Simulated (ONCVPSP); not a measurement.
**Cu: generating and testing an ONCV potential**

Task: generate the file, and judge it by its errors in other configurations, its logarithmic derivatives, its ghosts and its cutoff.

Method: ONCVPSP 4.0.1.1 (patched build), LDA (Perdew-Wang 92), scalar-relativistic.

**1. Starting point**

The settings as typed:

```
element                 : copper (Cu, Z = 29)
type                    : optimised norm-conserving Vanderbilt (ONCV)
frozen core             : [Ne]
valence charge          : 19
reference configuration : 3s2 3p6 3d10 4s1
partial waves           : 3s+4s: rc 1.30 bohr, ncon 4, nbas 7, qcut 11.8 1/bohr, 2 projectors; 3p: rc 0.80 bohr, ncon 4, nbas 7, qcut 11.6 1/bohr, 1 projector; 3d: rc 1.40 bohr, ncon 4, nbas 9, qcut 9 1/bohr, 3 projectors, debl 1.7 Ha
local potential         : polynomial inside 0.65 bohr (lpopt 5, dvloc0 4 Ha)
core correction         : Teter function, fcfact 2.25, rcfact 1.05
```

An earlier all-electron run gives the scale for the radii.

All-electron outer shells of the reference configuration (LDA (PZ), scalar-relativistic, ld1.x):

```
shell  level (eV)  outermost node (bohr)  outermost maximum (bohr)
   2p     -916.44                      –                      0.16
   3s     -114.15                   0.29                      0.61
   3p      -72.03                   0.26                      0.62
   3d       -5.32                      –                      0.60
   4s       -4.87                   0.89                      2.24
   4p       -0.79                   0.98                      3.52
```

**2. Generation**

Cu.dat

```
# ATOM AND REFERENCE CONFIGURATION
# atsym  z   nc   nv     iexc    psfile
  Cu 29.00    3    4  -001012      upf
#
#   n    l    f
    1    0    2.00
    2    0    2.00
    2    1    6.00
    3    0    2.00
    3    1    6.00
    3    2   10.00
    4    0    1.00
#
# PSEUDOPOTENTIAL AND OPTIMIZATION
# lmax
    2
#
#   l,   rc,      ep,       ncon, nbas, qcut
    0    1.30    0.00    4    7   11.80
    1    0.80    0.00    4    7   11.60
    2    1.40    0.00    4    9    9.00
#
# LOCAL POTENTIAL
# lloc, lpopt,  rc(5),   dvloc0
    4    5    0.65    4.00
#
# VANDERBILT-KLEINMAN-BYLANDER PROJECTORs
# l, nproj, debl
    0    2    3.80
    1    1    1.50
    2    3    1.70
#
# MODEL CORE CHARGE
# icmod, fcfact, rcfact
    3    2.25    1.05
#
# LOG DERIVATIVE ANALYSIS
# epsh1, epsh2, depsh
   -6.00    5.00    0.04
#
# OUTPUT GRID
# rlmax, drl
    6.00    0.01
#
# TEST CONFIGURATIONS
# ncnf
    4
# nvcnf
#   n    l    f
    4
    3    0    2.00
    3    1    6.00
    3    2   10.00
    4    0    0.00
#
    4
    3    0    2.00
    3    1    6.00
    3    2    9.00
    4    0    0.00
#
    4
    3    0    2.00
    3    1    6.00
    3    2    8.00
    4    0    0.00
#
    4
    3    0    1.00
    3    1    6.00
    3    2   10.00
    4    0    1.00
#
```

The run is started by

```bash
$ oncvpsp.x < Cu.dat > Cu.out
```

Output in Cu.out (without the consistency checks and plot data):

```text
ONCVPSP  (Optimized Norm-Conservinng Vanderbilt PSeudopotential)
scalar-relativistic version 4.0.1.1, modified

#   n    l    f        energy (Ha)
    1    0    2.00    -3.2461996E+02
    2    0    2.00    -3.8968717E+01
    2    1    6.00    -3.3678021E+01
    3    0    2.00    -4.1949477E+00
    3    1    6.00    -2.6471307E+00
    3    2   10.00    -1.9566612E-01
    4    0    1.00    -1.7853985E-01

Reference configufation results
  iterations    39
  all-electron total energy (Ha)   -1.65226354D+03

Begin loop to  construct optimized pseudo wave functions
and semi-local pseudopoentials for all angular momenta

Calculating optimized projector #   1

 for l=   0

    Fraction of norm inside rc  0.968247
    Optimizing pswf for qcut=  11.81 a_B^-1,  ecut=  69.77 Ha
    Residual kinetic energy error=  4.83D-08 Ha

    Energy error per electron        Cutoff
         Ha          eV             Ha
         0.01000     0.27211       25.63
         0.00100     0.02721       38.32
         0.00010     0.00272       47.73
         0.00001     0.00027       55.41

Calculating optimized projector #   2

 for l=   0

    Fraction of norm inside rc  0.043240
    Optimizing pswf for qcut=  11.81 a_B^-1,  ecut=  69.77 Ha
    Residual kinetic energy error=  1.59D-08 Ha

    Energy error per electron        Cutoff
         Ha          eV             Ha
         0.01000     0.27211        9.10
         0.00100     0.02721       30.64
         0.00010     0.00272       43.12
         0.00001     0.00027       52.23

Calculating optimized projector #   1

 for l=   1

    Fraction of norm inside rc  0.626066
    Optimizing pswf for qcut=  11.62 a_B^-1,  ecut=  67.53 Ha
    Residual kinetic energy error=  4.33D-04 Ha

    Energy error per electron        Cutoff
         Ha          eV             Ha
         0.01000     0.27211       33.59
         0.00100     0.02721       43.72
         0.00010     0.00272      185.97
         0.00001     0.00027      234.55

   Wellstate for l =  2  n =  5
     eigenvalue =   1.5043
     asymptotic potential =   2.0043
     half-point radius =  4.2588

   Wellstate for l =  2  n =  5
     eigenvalue =   3.2043
     asymptotic potential =   3.7043
     half-point radius =  2.7904

Calculating optimized projector #   1

 for l=   2

    Fraction of norm inside rc  0.783976
    Optimizing pswf for qcut=   8.99 a_B^-1,  ecut=  40.44 Ha
    Residual kinetic energy error=  1.11D-03 Ha

    Energy error per electron        Cutoff
         Ha          eV             Ha
         0.01000     0.27211       34.42
         0.00100     0.02721       41.86
         0.00010     0.00272      149.10
         0.00001     0.00027      218.28

Calculating optimized projector #   2

 for l=   2

    Fraction of norm inside rc  0.062355
    Optimizing pswf for qcut=   8.99 a_B^-1,  ecut=  40.44 Ha
    Residual kinetic energy error=  9.73D-04 Ha

    Energy error per electron        Cutoff
         Ha          eV             Ha
         0.01000     0.27211       33.03
         0.00100     0.02721       40.35
         0.00010     0.00272       89.71
         0.00001     0.00027      186.58

Calculating optimized projector #   3

 for l=   2

    Fraction of norm inside rc  0.128892
    Optimizing pswf for qcut=   8.99 a_B^-1,  ecut=  40.44 Ha
    Residual kinetic energy error=  5.57D-03 Ha

    Energy error per electron        Cutoff
         Ha          eV             Ha
         0.01000     0.27211       38.33
         0.00100     0.02721       53.47
         0.00010     0.00272      130.64
         0.00001     0.00027      242.89

Construct Vanderbilt / Kleinmman-Bylander projectors

B matrix Hermiticity error, ll=   0
   1   2    4.2310E-04

  Orthonormal projector coefficients  2.0369E+01  3.0289E+00

B matrix Hermiticity error, ll=   2
   1   2   -1.5947E-04
   1   3   -3.5217E-04
   2   3   -8.4336E-05

  Orthonormal projector coefficients  1.4247E+02 -6.6756E+00 -4.9233E+00

Model core correction analysis
  based on d2Exc/dn_idn_j

d2excae - all-electron derivatives

   -4.111604D-02   -3.848420D-02   -2.743010D-02   -1.784614D-03
   -3.848430D-02   -3.698857D-02   -2.694409D-02   -2.188155D-03
   -2.743036D-02   -2.694427D-02   -2.406293D-02   -7.434485D-03
   -1.784612D-03   -2.188100D-03   -7.431552D-03   -3.348891D-02

d2excps - pseudofunction derivatives with no core correction

   -5.173757D-02   -4.398352D-02   -2.656498D-02   -2.434452D-03
   -4.398429D-02   -4.135581D-02   -2.776474D-02   -2.487658D-03
   -2.656525D-02   -2.776491D-02   -2.573088D-02   -7.285950D-03
   -2.434611D-03   -2.487623D-03   -7.283015D-03   -3.352353D-02

rms 2nd derivative error    3.527369E-03

rmatch, rhocmatch    0.3693   57.0250

Teter function model core charge with specified parameters

d2excps - pseudofunction derivatives with core correction

   -4.681992D-02   -4.218994D-02   -2.634565D-02   -2.183474D-03
   -4.219016D-02   -4.048667D-02   -2.763432D-02   -2.397200D-03
   -2.634584D-02   -2.763447D-02   -2.570652D-02   -7.275098D-03
   -2.183505D-03   -2.397157D-03   -7.272163D-03   -3.351071D-02

rms 2nd derivative error    2.217827E-03

Pseudoatom total energy -189.257754

Diagnostic tests using Vanderbilt-Kleinman-Bylander pseudopotentials
  1 or more projectors used as specified by nproj input data

   l    rcore       rmatch      e in        delta e   norm test  slope test

   0   1.3049077   1.3445275  -4.1949477   0.0000079   1.0002411   1.0002164
   0   1.3049077   1.3445275  -0.1785398   0.0000040   1.0000366   1.0000284

   1   0.8037914   0.8281963  -2.6471307  -0.0000913   0.9999924   1.0000541

   2   1.4020244   1.4445929  -0.1956661  -0.0000042   1.0001415   1.0001466
   2   1.4020244   1.4445929   1.5043339   0.0000206   1.0002772   1.0002772
   2   1.4020244   1.4445929   3.2043339   0.0000867   1.0002522   1.0002522

 Testing for bound ghosts
   n   l    E NL Schr. Eq   E Basis Diag.   E Cutoff

   1   0       -4.194940       -4.194924    111.88
   2   0       -0.178536       -0.041075    111.88

   2   1       -2.647222       -2.642458    238.50

   3   2       -0.195670       -0.191577    282.03

 Testing for highly-localized positive-energy ghosts
       l    <radius>/rc     E Basis Diag.   E Cutoff

       2        0.868364      134.959200    282.03  WARNING - GHOST(+)

       2        0.513691      301.418997    282.03  WARNING - GHOST(+)

Test configuration 0

   n   l     f        eae           eps        diff
   1   0  2.0000 -324.61996195
   2   0  2.0000  -38.96871653
   2   1  6.0000  -33.67802090
   3   0  2.0000   -4.19494765   -4.19493977    7.88D-06
   3   1  6.0000   -2.64713068   -2.64722197   -9.13D-05
   3   2 10.0000   -0.19566612   -0.19567035   -4.23D-06
   4   0  1.0000   -0.17853985   -0.17853586    3.99D-06

    Total energies and differences
      AE_ref= -1.65226354D+03  AE_tst= -1.65226354D+03  dif=  0.00D+00
      PS_ref= -1.89257754D+02  PS_tst= -1.89257754D+02  dif=  1.42D-13
      PSP excitation error= -1.42D-13

Test configuration 1

   n   l     f        eae           eps        diff
   1   0  2.0000 -324.93950587
   2   0  2.0000  -39.27851046
   2   1  6.0000  -33.98869132
   3   0  2.0000   -4.51415194   -4.51416775   -1.58D-05
   3   1  6.0000   -2.96742625   -2.96705072    3.76D-04
   3   2 10.0000   -0.51474213   -0.51519217   -4.50D-04

    Total energies and differences
      AE_ref= -1.65226354D+03  AE_tst= -1.65195377D+03  dif=  3.10D-01
      PS_ref= -1.89257754D+02  PS_tst= -1.88948253D+02  dif=  3.10D-01
      PSP excitation error=  2.62D-04

Test configuration 2

   n   l     f        eae           eps        diff
   1   0  2.0000 -325.56606652
   2   0  2.0000  -39.91728589
   2   1  6.0000  -34.62600406
   3   0  2.0000   -5.13741963   -5.13697180    4.48D-04
   3   1  6.0000   -3.58579148   -3.58550993    2.82D-04
   3   2  9.0000   -1.10195248   -1.10059144    1.36D-03

    Total energies and differences
      AE_ref= -1.65226354D+03  AE_tst= -1.65115671D+03  dif=  1.11D+00
      PS_ref= -1.89257754D+02  PS_tst= -1.88151160D+02  dif=  1.11D+00
      PSP excitation error=  2.35D-04

Test configuration 3

psatom: WARNING lschvkbb convergence error n,l,iter=   3   2   3
ea(ii),et,emin,emax -1.956703E-01 -2.152374E-01 -2.152374E-01 -2.152374E-01
run_config: WARNING for fully non-local PS atom, stg. 1
 WARNING no output for configuration 4

Test configuration 4

   n   l     f        eae           eps        diff
   1   0  2.0000 -325.36241681
   2   0  2.0000  -39.59584886
   2   1  6.0000  -34.31518911
   3   0  1.0000   -4.78405616   -4.82342842   -3.94D-02
   3   1  6.0000   -3.23064080   -3.25584455   -2.52D-02
   3   2 10.0000   -0.74078833   -0.74091281   -1.24D-04
   4   0  1.0000   -0.51511180   -0.51576436   -6.53D-04

    Total energies and differences
      AE_ref= -1.65226354D+03  AE_tst= -1.64779000D+03  dif=  4.47D+00
      PS_ref= -1.89257754D+02  PS_tst= -1.84764132D+02  dif=  4.49D+00
      PSP excitation error= -2.01D-02
```

Wall time 5.5 s (1 thread of Intel Xeon Platinum 8259CL at 2.50GHz, shared host).

All-electron and pseudo partial waves u(r) = r·R(r), from the program's wave files:

```tsv
r (bohr)	3s AE	3s PS
0.070	-0.0305	0.1987
0.140	-0.6707	0.3945
0.210	-0.5626	0.5837
0.280	-0.0667	0.7605
0.350	0.4731	0.9173
0.420	0.8972	1.0460
0.490	1.1657	1.1391
0.560	1.2953	1.1920
0.630	1.3190	1.2030
0.700	1.2718	1.1750
0.770	1.1820	1.1141
0.840	1.0702	1.0289
0.910	0.9507	0.9288
0.980	0.8325	0.8225
1.050	0.7210	0.7172
1.120	0.6190	0.6179
1.190	0.5278	0.5276
1.260	0.4476	0.4475
1.330	0.3777	0.3776
1.400	0.3177	0.3176
1.470	0.2663	0.2662
1.540	0.2226	0.2225
1.610	0.1856	0.1856
1.680	0.1545	0.1544
1.750	0.1284	0.1283
1.820	0.1065	0.1065
```

Densities times 4π (e/bohr³); a dash where the program caps the true core:

```tsv
r (bohr)	pseudo valence	true core	model core
0.070	18.7	–	115.7
0.210	33.8	–	49.35
0.350	53.25	79.69	7.518
0.490	62.7	6.678	0.1996
0.630	55.87	0.5173	0.002471
0.770	38.43	0.03945	5.133e-06
0.910	21.87	0.003046	4.46e-05
1.050	11.03	0.0002385	1.267e-05
1.190	5.521	1.897e-05	0
1.330	3.085	1.563e-06	0
1.470	1.883	1e-07	0
1.610	1.207	0	0
1.750	0.8108	0	0
```

**3. Transferability, from the output's test configurations**

1 test gave no usable energy difference (3s2 3p6 3d8 4s0).

Excitation and ionisation energies from 3s2 3p6 3d10 4s1, with the error of the potential.

| valence configuration | charge | ΔE all-electron (eV) | error AE − PS (meV) |
| --- | --- | --- | --- |
| 3s2 3p6 3d10 4s0 | +1 | 8.429 | +7.1 |
| 3s2 3p6 3d9 4s0 | +2 | 30.118 | +6.4 |
| 3s1 3p6 3d10 4s1 | +1 | 121.731 | -547 |

**4. Logarithmic derivatives**

Taken from the files of the generation run. The phase is arctan(r·R′/R) of the radial function R, unwrapped, with energies in Ha. A pole is an energy at which the radial function vanishes at the test radius. The pseudo phase is shifted by a multiple of π to meet the all-electron one at the reference energy. Levels narrower than the energy grid can be missing from the poles. The last column is the largest difference on the grid between −0.5 and +0.5 Ha.

| channel | radius (bohr) | reference (Ha) | poles AE | poles PS | window around the reference with phases within 0.05 rad (Ha) | largest difference near zero (rad) |
| --- | --- | --- | --- | --- | --- | --- |
| s | 1.32 | -0.18 | -3.79 | -3.79 | the whole range | 0.000 |
| p | 0.81 | -2.65 | 3.28 | 3.08 | the whole range | 0.003 |
| d | 1.42 | -0.20 | 0.41 | 0.41 | the whole range | 0.000 |

Phases (rad) along the scan:

```tsv
E (Ha)	p AE	p PS	d AE	d PS
-5.96	0.075	0.065	1.321	1.321
-5.40	-0.179	-0.187	1.305	1.305
-4.84	-0.433	-0.438	1.286	1.286
-4.28	-0.659	-0.662	1.263	1.263
-3.72	-0.844	-0.845	1.233	1.233
-3.16	-0.990	-0.990	1.193	1.193
-2.60	-1.103	-1.103	1.135	1.135
-2.04	-1.193	-1.193	1.041	1.041
-1.48	-1.265	-1.266	0.854	0.854
-0.92	-1.324	-1.325	0.323	0.323
-0.36	-1.373	-1.374	-0.895	-0.895
0.20	-1.414	-1.417	-1.466	-1.466
0.76	-1.450	-1.454	-1.698	-1.698
1.32	-1.482	-1.486	-1.867	-1.867
1.88	-1.510	-1.516	-2.066	-2.066
2.44	-1.536	-1.542	-2.392	-2.392
3.00	-1.560	-1.567	-3.002	-3.002
3.56	-1.582	-1.591	-3.713	-3.713
4.12	-1.603	-1.614	-4.121	-4.121
4.68	-1.623	-1.637	-4.326	-4.326
```

**5. Convergence and ghost test**

Read off the output, the cutoffs (Ha) at which the residual kinetic energy of the hardest occupied pseudo-wave falls to 1 and 0.1 mHa per electron: 44 Ha and 186 Ha.

The program's own ghost test: no bound ghost flagged; GHOST(+) flagged for d at 3672.4 eV, d at 8202.0 eV.

Cutoff (Ha) at which the first wave of each channel reaches a given error (Ha per electron):

```tsv
error	s	p	d
1.0e-02	25.6	33.6	34.4
3.2e-03	32.8	38.2	37.4
1.0e-03	38.3	43.7	41.9
3.2e-04	43.3	76.4	97.1
1.0e-04	47.7	186.0	149.1
3.2e-05	51.5	215.7	164.0
1.0e-05	55.4	234.5	218.3
```

**6. Results**

| quantity | value |
| --- | --- |
| cutoffs for 1 and 0.1 mHa per electron, occupied waves | 44 Ha and 186 Ha |
| bound ghosts | none found |
| GHOST(+) flags | d at 3672 eV (1 near or above the test basis's cutoff) |
| largest test error (AE − PS) | -547 meV, for 3s1 3p6 3d10 4s1 (1 test unsolved) |
| largest phase difference near zero energy, channels read | 0.003 rad |
| rms error of d²Exc/dn², without and with the model core | 3.53 and 2.22 mHa |

In words: By total energies transferability is poor: the largest error is 547 meV on 121.7 eV, for 3s1 3p6 3d10 4s1. That test lies far up in energy; among those under 40 eV, nearer to bonding, the largest error is 7.1 meV. Of the tests 1 gave no usable energy difference, which is a warning in itself. It counts as hard, with 44 Ha needed at the looser tolerance. The tighter tolerance needs 186 Ha, and converged work needs a cutoff nearer that. It is free of bound ghosts as far as tested. Near zero energy the phases of the channels with partial waves agree within 0.003 rad. The program also flags highly localised states, GHOST(+) (d). These are tests on the free atom; a crystal test is still owed.
